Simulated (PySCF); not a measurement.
# C2H8N2O4V (cis-[V(CN)2(H2O)4]+): the cost of one run

Programs: PySCF 2.14.0, with routines of our own; each step states its level. All values are computed. Atoms count from 0.

### Step 1. The system as given

17 atoms, charge 1, states of the metal's open shell are computed; geometry from: model start, shaken.

### Step 2. Geometry optimisation at PBE0-D3(BJ)/def2-SVP

Job settings and geometry (Å):

```
{"job": {"xc": "PBE0", "basis": "def2-SVP", "d3": "d3bj", "grid": 1, "maxiter": 45, "kind": "geom"}, "charge": 1, "metal": "V", "open_shell": "d2"}
V      0.000020     0.004480    -0.004110
C     -0.013360    -0.006820     2.025130
N      0.000900     0.020100     3.197620
O     -0.009310     0.007350    -1.994650
H      0.776580    -0.013960    -2.575440
H     -0.764570    -0.020160    -2.581860
C      2.011480    -0.019340    -0.027630
N      3.201470    -0.019010     0.004070
O     -1.997650    -0.002800    -0.037750
H     -2.583080     0.774270     0.001700
H     -2.597950    -0.782170    -0.014680
O     -0.012130     2.015910    -0.012110
H     -0.000490     2.588270     0.766250
H     -0.001680     2.576660    -0.774040
O     -0.018380    -1.998860     0.020380
H     -0.023210    -2.562110     0.776790
H     -0.009620    -2.544990    -0.763570
```

Run with:

```console
> OMP_NUM_THREADS=1 python lf_run.py task.json out
```

This one command runs all jobs of the session in turn.

**Question.** How long does this first job take on 1 thread of Arm Neoverse N1, shared host, and how much memory does it need?

About 60 min, with a peak of 1.2 GiB.
